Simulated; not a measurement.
# ZrCuGe2: the cost of one run

Computed with an electronic-structure code (DFT PBE, scalar-relativistic, plane waves, PAW, unless a step's input says otherwise).

**1. The system as given**

It takes space group P4/nmm (No. 129, tetragonal). The conventional cell has a = 3.788 Å, b = 3.788 Å, c = 9.183 Å, α = 90.00°, β = 90.00°, γ = 90.00°. Zr (site symmetry 4mm) is surrounded by 8 Ge at 2.81 to 2.89 Å and 4 Cu at 3.07 Å. Around Cu (site symmetry -4m2) lie 4 Ge at 2.46 Å and 4 Cu at 2.68 Å. Ge (site symmetry -4m2) is surrounded by 4 Ge at 2.68 Å and 4 Zr at 2.89 Å. Ge (site symmetry 4mm) is surrounded by 4 Cu at 2.46 Å and 4 Zr at 2.81 Å.

Structure file:

```cif
data_structure
_symmetry_space_group_name_H-M 'P 1'
_symmetry_Int_Tables_number 1
_cell_length_a 3.7876
_cell_length_b 3.7876
_cell_length_c 9.1829
_cell_angle_alpha 90.000
_cell_angle_beta 90.000
_cell_angle_gamma 90.000
_cell_volume 131.73
loop_
_atom_site_label
_atom_site_type_symbol
_atom_site_fract_x
_atom_site_fract_y
_atom_site_fract_z
_atom_site_occupancy
Zr1 Zr 0.00000 0.50000 0.76286 1
Zr2 Zr 0.50000 0.00000 0.23714 1
Cu1 Cu 0.50000 0.50000 0.50000 1
Cu2 Cu 0.00000 0.00000 0.50000 1
Ge1 Ge 0.50000 0.50000 0.00000 1
Ge2 Ge 0.00000 0.00000 0.00000 1
Ge3 Ge 0.00000 0.50000 0.32957 1
Ge4 Ge 0.50000 0.00000 0.67043 1
```

The structure comes from the Materials Project (structure only).

**2. Ground state at the listed geometry**

Input file input.yaml:

```yaml
crystal:
  lattice:
    - [3.78755731, 0.0, 0.0]
    - [0.0, 3.78755731, 0.0]
    - [0.0, 0.0, 9.18288022]
  atoms:
    - { symbol: Zr, position: [0.0, 0.5, 0.76286244] }
    - { symbol: Zr, position: [0.5, 0.0, 0.23713756] }
    - { symbol: Cu, position: [0.5, 0.5, 0.5] }
    - { symbol: Cu, position: [0.0, 0.0, 0.5] }
    - { symbol: Ge, position: [0.5, 0.5, 0.0] }
    - { symbol: Ge, position: [0.0, 0.0, 0.0] }
    - { symbol: Ge, position: [0.0, 0.5, 0.32956753] }
    - { symbol: Ge, position: [0.5, 0.0, 0.67043247] }
basis:
  ecutwfc: 420
  fft_grid_basis: typed
kpoints:
  mp_grid: { grid: [10, 10, 4] }
hamiltonian:
  xc: pbe
  pseudopotentials: { kind: paw }
scf:
  occupations: { method: gaussian, width: 0.05 }
output:
  forces: true
  stress: true
  eigenvalues: true
  bader: true
  write_density: true
  volumetric_format: npy
  elf: true
```

Launch:

```bash
> dft run input.yaml --threads 2 --pin off --max-ram 4096MiB --backend cpu --events-out ev --progress --plain --runs-dir out
```

What time and memory should one allow on 2 threads of Intel Xeon at 2.50GHz (Skylake/Cascade Lake), shared host?

About 2.1 min, with a peak of 0.76 GiB.
